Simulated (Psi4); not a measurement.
**WO3 (SMILES [O]=[W](=[O])=[O]) at BLYP/def2-SVPD (core potential)**

What is the energy change on altering one bond length of WO3 at BLYP/def2-SVPD (core potential)? 

The results are computed with Psi4 1.11.

**1. The system as given**

The species is WO3 (4 atoms), meant as a singlet with charge 0. SMILES: `[O]=[W](=[O])=[O]`. The shape is that of a PBE0-D4/def2-TZVP optimisation.

Bond lengths: O1–W2 1.716 Å, W2–O3 1.716 Å, W2–O4 1.716 Å. Angles: O1–W2–O3 107.5°, O1–W2–O4 107.5°, O3–W2–O4 107.5°.

**2. Energy and forces at BLYP/def2-SVPD (core potential)**

The input, job.py:

```python
import psi4

psi4.set_memory('1600 MB')
psi4.set_num_threads(1)
psi4.core.set_output_file('run.log', False)

m = psi4.geometry("""
0 1
O     -0.237500     0.265200     1.555000
W     -0.366400    -0.283700    -0.065200
O      1.071700    -1.143300    -0.433900
O     -0.412200     1.101500    -1.076300
units angstrom
symmetry c1
no_reorient
no_com
""")

options = {'basis': 'def2-SVPD', 'puream': True, 'e_convergence': 1e-09, 'd_convergence': 1e-08, 'scf_type': 'pk', 'dft_radial_points': 99, 'dft_spherical_points': 590}
psi4.set_options(options)

result, w = psi4.gradient("blyp", molecule=m, return_wfn=True)
print('gradient / Eh bohr^-1')
print(result.np.round(6))
print(f'energy = {w.energy():.10f} Eh')
```

Launch:

```
$ python job.py
```

run.log:

```text
[...]
    !!!  WARNING: ECP capability is in beta. Please check occupations closely.  !!!
[...]
  Running in c1 symmetry.
[...]
  Nuclear repulsion =  140.368928856597250
[...]
  Multiplicity = 1
[...]
  Nalpha       = 19
  Nbeta        = 19
[...]
    Number of basis functions: 104
[...]
   @RKS iter   1:  -291.08896670536427    4.68250e-01   1.85469e-02 DIIS/ADIIS
[...]
   @RKS iter  15:  -292.67654797329033   -1.53477e-12   2.53913e-09 DIIS
[...]
    Orbital Energies [Eh]
    ---------------------
    Doubly Occupied:
       1A    -18.812781     2A    -18.812777     3A    -18.812769
       4A     -2.937952     5A     -1.633666     6A     -1.633658
       7A     -1.632140     8A     -0.841385     9A     -0.822397
      10A     -0.822388    11A     -0.384277    12A     -0.384273
      13A     -0.367832    14A     -0.367818    15A     -0.365495
      16A     -0.315828    17A     -0.280802    18A     -0.280802
      19A     -0.271411
[...]
  @RKS Final Energy:  -292.67654797329033
   => Energetics <=
    Nuclear Repulsion Energy =            140.3689288565972504
    One-Electron Energy =                -702.7387236069710070
    Two-Electron Energy =                 302.9515418725289919
    DFT Exchange-Correlation Energy =     -33.2582950954455114
    Empirical Dispersion Energy =           0.0000000000000000
    VV10 Nonlocal Energy =                  0.0000000000000000
    Total Energy =                       -292.6765479732903259
[...]
 Multipole Moments:
 ------------------------------------------------------------------------------------
     Multipole            Electronic (a.u.)      Nuclear  (a.u.)        Total (a.u.)
 ------------------------------------------------------------------------------------
 L = 1.  Multiply by 2.5417464519 to convert [e a0] to [Debye]
 Dipole X            :          1.6220973           -3.3138237           -1.6917264
 Dipole Y            :          2.9333067           -4.1282957           -1.1949890
 Dipole Z            :          0.7803626           -1.0476642           -0.2673016
 Magnitude           :                                                    2.0883934
[...]
  -Total Gradient:
     Atom            X                  Y                   Z
    ------   -----------------  -----------------  -----------------
       1       -0.007011884860    -0.015319376727    -0.037402231630
       2        0.046740873764     0.032956912969     0.007435369250
       3       -0.036730872025     0.016677095427     0.007696291150
       4       -0.002991169700    -0.034242249358     0.022301930793
[...]
```

Standard output:

```text
gradient / Eh bohr^-1
[[-0.007012 -0.015319 -0.037402]
 [ 0.046741  0.032957  0.007435]
 [-0.036731  0.016677  0.007696]
 [-0.002991 -0.034242  0.022302]]
energy = -292.6765479733 Eh
```

It took 14 s on 1 thread of Intel Xeon 6975P-C (Granite Rapids), shared host; peak memory 0.64 GiB.

**3. The distorted shape**

The input, o3w.xyz:

```xyz
4
O3W
O     -0.668958     0.523097     1.665617
W     -0.797858    -0.025803     0.045417
O      1.071700    -1.143300    -0.433900
O     -0.843658     1.359397    -0.965683
```

The input, calc.py:

```python
import psi4

psi4.set_memory(1600000000)
psi4.set_num_threads(1)
psi4.set_output_file('o3w.out', False)

with open('o3w.xyz') as f:
    atoms = ''.join(f.readlines()[2:])
mol = psi4.geometry('0 1\n' + atoms + 'symmetry c1\nno_reorient\nno_com')

options = {'basis': 'def2-SVPD', 'reference': 'rks', 'puream': True, 'e_convergence': 1e-09, 'd_convergence': 1e-08, 'scf_type': 'pk', 'dft_radial_points': 99, 'dft_spherical_points': 590}
psi4.set_options(options)

result, w = psi4.gradient('blyp', return_wfn=True)
psi4.oeprop(w, 'LOWDIN_CHARGES', 'MAYER_INDICES', 'QUADRUPOLE', title='BLYP')
print('gradient / Eh bohr^-1')
print(result.np.round(6))
print(f'energy = {w.energy():.10f} Eh')
```

Launch:

```
$ python calc.py
```

o3w.out:

```text
[...]
    !!!  WARNING: ECP capability is in beta. Please check occupations closely.  !!!
[...]
  Running in c1 symmetry.
[...]
  Nuclear repulsion =  129.105406971355535
[...]
  Multiplicity = 1
[...]
  Nalpha       = 19
  Nbeta        = 19
[...]
    Number of basis functions: 104
[...]
   @RKS iter   1:  -290.53718855534129    8.10763e-01   1.97369e-02 ADIIS/DIIS
[...]
   @RKS iter  23:  -292.59461541367648   -2.61480e-12   4.34068e-09 DIIS
[...]
    Orbital Energies [Eh]
    ---------------------
    Doubly Occupied:
       1A    -18.850498     2A    -18.850480     3A    -18.811301
       4A     -2.966267     5A     -1.663607     6A     -1.659776
       7A     -1.640311     8A     -0.866498     9A     -0.853617
      10A     -0.766531    11A     -0.405486    12A     -0.398836
      13A     -0.382077    14A     -0.367140    15A     -0.362903
      16A     -0.307095    17A     -0.297639    18A     -0.254226
      19A     -0.234499
[...]
  @RKS Final Energy:  -292.59461541367648
   => Energetics <=
    Nuclear Repulsion Energy =            129.1054069713555350
    One-Electron Energy =                -679.8729730434218936
    Two-Electron Energy =                 291.2146028149240919
    DFT Exchange-Correlation Energy =     -33.0416521565342620
    Empirical Dispersion Energy =           0.0000000000000000
    VV10 Nonlocal Energy =                  0.0000000000000000
    Total Energy =                       -292.5946154136764790
[...]
  -Total Gradient:
     Atom            X                  Y                   Z
    ------   -----------------  -----------------  -----------------
       1       -0.000895669434    -0.008882149282    -0.012589777683
       2       -0.101284221160     0.084161863612     0.033534294650
       3        0.101916686982    -0.060711834878    -0.026065108262
       4        0.000284840256    -0.014477748856     0.005147772411
[...]
 Multipole Moments:
 ------------------------------------------------------------------------------------
     Multipole            Electronic (a.u.)      Nuclear  (a.u.)        Total (a.u.)
 ------------------------------------------------------------------------------------
 L = 1.  Multiply by 2.5417464519 to convert [e a0] to [Debye]
 Dipole X            :         25.6997421          -27.7739474           -2.0742053
 Dipole Y            :        -11.1264656           10.4923453           -0.6341204
 Dipole Z            :         -5.2870662            5.2234109           -0.0636553
 Magnitude           :                                                    2.1699051
 L = 2.  Multiply by 1.3450342976 to convert [e a0^2] to [Debye ang]
 Quadrupole XX       :       -124.0495471           97.7561840          -26.2933631
 Quadrupole XY       :         82.0652192          -76.7362755            5.3289437
[...]
```

The script printed:

```text
gradient / Eh bohr^-1
[[-0.000896 -0.008882 -0.01259 ]
 [-0.101284  0.084162  0.033534]
 [ 0.101917 -0.060712 -0.026065]
 [ 0.000285 -0.014478  0.005148]]
energy = -292.5946154137 Eh
```

It took 17 s on 1 thread of Intel Xeon 6975P-C (Granite Rapids), shared host; peak memory 0.63 GiB.

**4. Results**

Level: BLYP/def2-SVPD (core potential).

| quantity | value |
| --- | --- |
| first shape: total energy | -292.67655 Eh |
| first shape: dipole moment | 5.31 D |
| first shape: HOMO energy | -7.39 eV |
| first shape: LUMO energy | -5.60 eV |
| first shape: HOMO–LUMO gap | 1.78 eV |
| first shape: largest force on an atom | 2.966 eV/Å |
| distorted shape: total energy | -292.59462 Eh |
| distorted shape: dipole moment | 5.52 D |
| distorted shape: HOMO energy | -6.38 eV |
| distorted shape: LUMO energy | -6.07 eV |
| distorted shape: HOMO–LUMO gap | 0.31 eV |
| distorted shape: largest force on an atom | 6.988 eV/Å |
| energy change with the W2–O3 bond stretched from 1.716 to 2.230 Å | 2.229 eV |

What this shows: With the W2–O3 bond stretched from 1.716 to 2.230 Å the energy rises by 2.23 eV (51 kcal/mol). The first shape isn't relaxed at this level, so the change isn't measured from a minimum. The largest force (first shape) is 2.97 eV/Å: the shape isn't a stationary point for this species at this level.
